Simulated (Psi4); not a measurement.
# SnH2Cl2 (SMILES [Cl][SnH2][Cl]): M06-2X/def2-SVPD (core potential)

What is the energy change on altering one bond length of SnH2Cl2 at M06-2X/def2-SVPD (core potential)? 

The results are computed with Psi4 1.11.

**1. The molecule**

The species is SnH2Cl2 (5 atoms), meant as a singlet with charge 0. SMILES: `[Cl][SnH2][Cl]`. The coordinates come from a PBE0-D4/def2-TZVP relaxation.

Bond lengths: Cl1–Sn2 2.316 Å, Sn2–Cl3 2.316 Å, Sn2–H4 1.695 Å, Sn2–H5 1.695 Å. Angles: Cl1–Sn2–Cl3 106.5°, Cl1–Sn2–H4 107.8°, Cl1–Sn2–H5 107.8°, Cl3–Sn2–H4 107.8°, Cl3–Sn2–H5 107.8°, H4–Sn2–H5 118.6°.

**2. A single-point energy at M06-2X/def2-SVPD (core potential)**

The input, cl2h2sn.py:

```python
import psi4

psi4.set_memory('2200 MB')
psi4.set_num_threads(1)
psi4.core.set_output_file('cl2h2sn.out', False)

geom = psi4.geometry("""
0 1
Cl
Sn 1 2.316205
Cl 2 2.316172 1 106.52122
H 2 1.695273 3 107.78239 1 115.44849
H 2 1.695154 4 118.59378 3 -122.69103
symmetry c1
no_reorient
no_com
""")

psi4.set_options({
    'basis': 'def2-SVPD',
    'puream': True,
    'e_convergence': 1e-09,
    'd_convergence': 1e-08,
    'scf_type': 'pk',
    'dft_radial_points': 99,
    'dft_spherical_points': 590,
})

result, w = psi4.energy('m06-2x', return_wfn=True)
print(f'total energy {result:.8f} hartree = {result * 27.211386:.5f} eV')
```

Started as:

```console
$ python cl2h2sn.py
```

cl2h2sn.out:

```text
[...]
    !!!  WARNING: ECP capability is in beta. Please check occupations closely.  !!!
[...]
  Running in c1 symmetry.
[...]
  Nuclear repulsion =  237.041493371458557
[...]
  Multiplicity = 1
[...]
  Nalpha       = 29
  Nbeta        = 29
[...]
    Number of basis functions: 102
[...]
   @RKS iter   1: -1135.49916042037967   -1.01229e+00   4.16684e-03 ADIIS/DIIS
[...]
   @RKS iter  11: -1135.60001326459860    6.82121e-13   3.03704e-09 DIIS
[...]
    Orbital Energies [Eh]
    ---------------------
    Doubly Occupied:
       1A   -102.644033     2A   -102.644016     3A     -9.811310
       4A     -9.811303     5A     -7.536917     6A     -7.536908
       7A     -7.532639     8A     -7.532632     9A     -7.532477
      10A     -7.532473    11A     -5.397149    12A     -3.714527
      13A     -3.712400    14A     -3.707946    15A     -1.229905
      16A     -1.226968    17A     -1.222036    18A     -1.219434
      19A     -1.219162    20A     -0.918567    21A     -0.901130
      22A     -0.599223    23A     -0.449812    24A     -0.447081
      25A     -0.444040    26A     -0.395395    27A     -0.394807
      28A     -0.387419    29A     -0.377975
[...]
  @RKS Final Energy: -1135.60001326459860
   => Energetics <=
    Nuclear Repulsion Energy =            237.0414933714585572
    One-Electron Energy =               -2120.0705122680319619
    Two-Electron Energy =                 783.2971107193944817
    DFT Exchange-Correlation Energy =     -35.8681050874196004
    Empirical Dispersion Energy =           0.0000000000000000
    VV10 Nonlocal Energy =                  0.0000000000000000
    Total Energy =                      -1135.6000132645983740
[...]
 Multipole Moments:
 ------------------------------------------------------------------------------------
     Multipole            Electronic (a.u.)      Nuclear  (a.u.)        Total (a.u.)
 ------------------------------------------------------------------------------------
 L = 1.  Multiply by 2.5417464519 to convert [e a0] to [Debye]
 Dipole X            :          0.0002276           -0.0001629            0.0000647
 Dipole Y            :         26.0339631          -25.1528462            0.8811169
 Dipole Z            :         19.4332972          -18.7755631            0.6577341
 Magnitude           :                                                    1.0995368
[...]
```

Standard output:

```text
total energy -1135.60001326 hartree = -30901.25030 eV
```

Wall time 28 s (1 thread of AMD EPYC 7R43 (Zen 3), shared host); peak memory 1 GiB.

**3. The distorted shape**

The input, cl2h2sn.json:

```json
{
  "schema_name": "qcschema_input",
  "schema_version": 1,
  "molecule": {
    "schema_name": "qcschema_molecule",
    "schema_version": 2,
    "symbols": ["Cl", "Sn", "Cl", "H", "H"],
    "geometry": [-3.14160165, -1.40918011, 3.29612078, 0.61460697, -0.98720427, 1.08910964, -0.47318742, 2.44814019, -3.31439065, 1.38901673, -3.86601304, -0.08384337, 2.70955735, 0.50416759, 2.9992448],
    "molecular_charge": 0,
    "molecular_multiplicity": 1,
    "fix_symmetry": "c1"
  },
  "driver": "energy",
  "model": {
    "method": "m06-2x",
    "basis": "def2-SVPD"
  },
  "keywords": {
    "reference": "rks",
    "puream": true,
    "e_convergence": 1e-09,
    "d_convergence": 1e-08,
    "scf_type": "pk",
    "dft_radial_points": 99,
    "dft_spherical_points": 590,
    "scf_properties": ["QUADRUPOLE", "MULLIKEN_CHARGES", "MAYER_INDICES"]
  }
}
```

Started as:

```console
$ psi4 --qcschema cl2h2sn.json -n 1 --memory 2200MB
```

stdout, cut to the lines that bear on the results:

```text
[...]
    !!!  WARNING: ECP capability is in beta. Please check occupations closely.  !!!
[...]
  Running in c1 symmetry.
[...]
  Nuclear repulsion =  210.901318112137432
[...]
  Multiplicity = 1
[...]
  Nalpha       = 29
  Nbeta        = 29
[...]
    Number of basis functions: 102
[...]
   @RKS iter   1: -1135.47159835290722   -1.20812e+00   3.73172e-03 DIIS/ADIIS
[...]
   @RKS iter  11: -1135.55052400668751   -2.11458e-11   8.53602e-09 DIIS
[...]
  @RKS Final Energy: -1135.55052400668751
   => Energetics <=
    Nuclear Repulsion Energy =            210.9013181121374316
    One-Electron Energy =               -2067.6080801318848899
    Two-Electron Energy =                 756.9738707041152566
    DFT Exchange-Correlation Energy =     -35.8176326910554934
    Empirical Dispersion Energy =           0.0000000000000000
    VV10 Nonlocal Energy =                  0.0000000000000000
    Total Energy =                      -1135.5505240066875103
[...]
 Multipole Moments:
 ------------------------------------------------------------------------------------
     Multipole            Electronic (a.u.)      Nuclear  (a.u.)        Total (a.u.)
 ------------------------------------------------------------------------------------
 L = 1.  Multiply by 2.5417464519 to convert [e a0] to [Debye]
 Dipole X            :         30.2693673          -29.1447304            1.1246369
 Dipole Y            :        -19.6907127           18.4068413           -1.2838714
 Dipole Z            :         14.9458376          -13.6076369            1.3382007
 Magnitude           :                                                    2.1688511
 L = 2.  Multiply by 1.3450342976 to convert [e a0^2] to [Debye ang]
 Quadrupole XX       :       -208.9161798          170.6929968          -38.2231830
 Quadrupole XY       :        -24.2182615           23.3596227           -0.8586388
[...]
  Mulliken Charges: (a.u.)
   Center  Symbol    Alpha    Beta     Spin     Total
       1    CL     8.77856  8.77856  0.00000 -0.55711
       2    SN    10.41980 10.41980  0.00000  1.16039
       3    CL     8.78282  8.78282  0.00000 -0.56564
       4     H     0.50942  0.50942  0.00000 -0.01883
       5     H     0.50940  0.50940  0.00000 -0.01881
   Total alpha = 29.00000, Total beta = 29.00000, Total charge = -0.00000
  Mayer Bond Indices:
[...]
```

The result, in JSON:

```text
{
 "driver": "energy",
 "model": {
  "method": "m06-2x",
  "basis": "def2-SVPD"
 },
 "success": true,
 "return_result": -1135.5505240066875,
 "properties": {
  "calcinfo_nbasis": 102,
  "calcinfo_nmo": 102,
  "calcinfo_nalpha": 29,
  "calcinfo_nbeta": 29,
  "calcinfo_natom": 5,
  "nuclear_repulsion_energy": 210.90131811213743,
  "return_energy": -1135.5505240066875,
  "scf_one_electron_energy": -2067.608080131885,
  "scf_two_electron_energy": 756.9738707041153,
  "scf_xc_energy": -35.81763269105549,
  "scf_dipole_moment": [1.124636922158988, -1.2838713999454683, 1.3382006786105585],
  "scf_total_energy": -1135.5505240066875,
  "scf_iterations": 11
 }
}
```

Run time: 27 s. Hardware: 1 thread of AMD EPYC 7R43 (Zen 3), shared host; peak memory 0.96 GiB.

**4. What came out**

Level: M06-2X/def2-SVPD (core potential).

| quantity | value |
| --- | --- |
| first shape: total energy | -1135.60001 Eh |
| first shape: dipole moment | 2.79 D |
| first shape: HOMO energy | -10.29 eV |
| first shape: LUMO energy | -0.50 eV |
| first shape: HOMO–LUMO gap | 9.78 eV |
| distorted shape: total energy | -1135.55052 Eh |
| distorted shape: dipole moment | 5.51 D |
| distorted shape: HOMO energy | -9.30 eV |
| distorted shape: LUMO energy | -2.80 eV |
| distorted shape: HOMO–LUMO gap | 6.50 eV |
| energy change with the Sn2–Cl3 bond stretched from 2.316 to 3.011 Å | 1.347 eV |

With the Sn2–Cl3 bond stretched from 2.316 to 3.011 Å the energy rises by 1.35 eV (130 kJ/mol). The first shape isn't relaxed at this level, so the change isn't measured from a minimum.
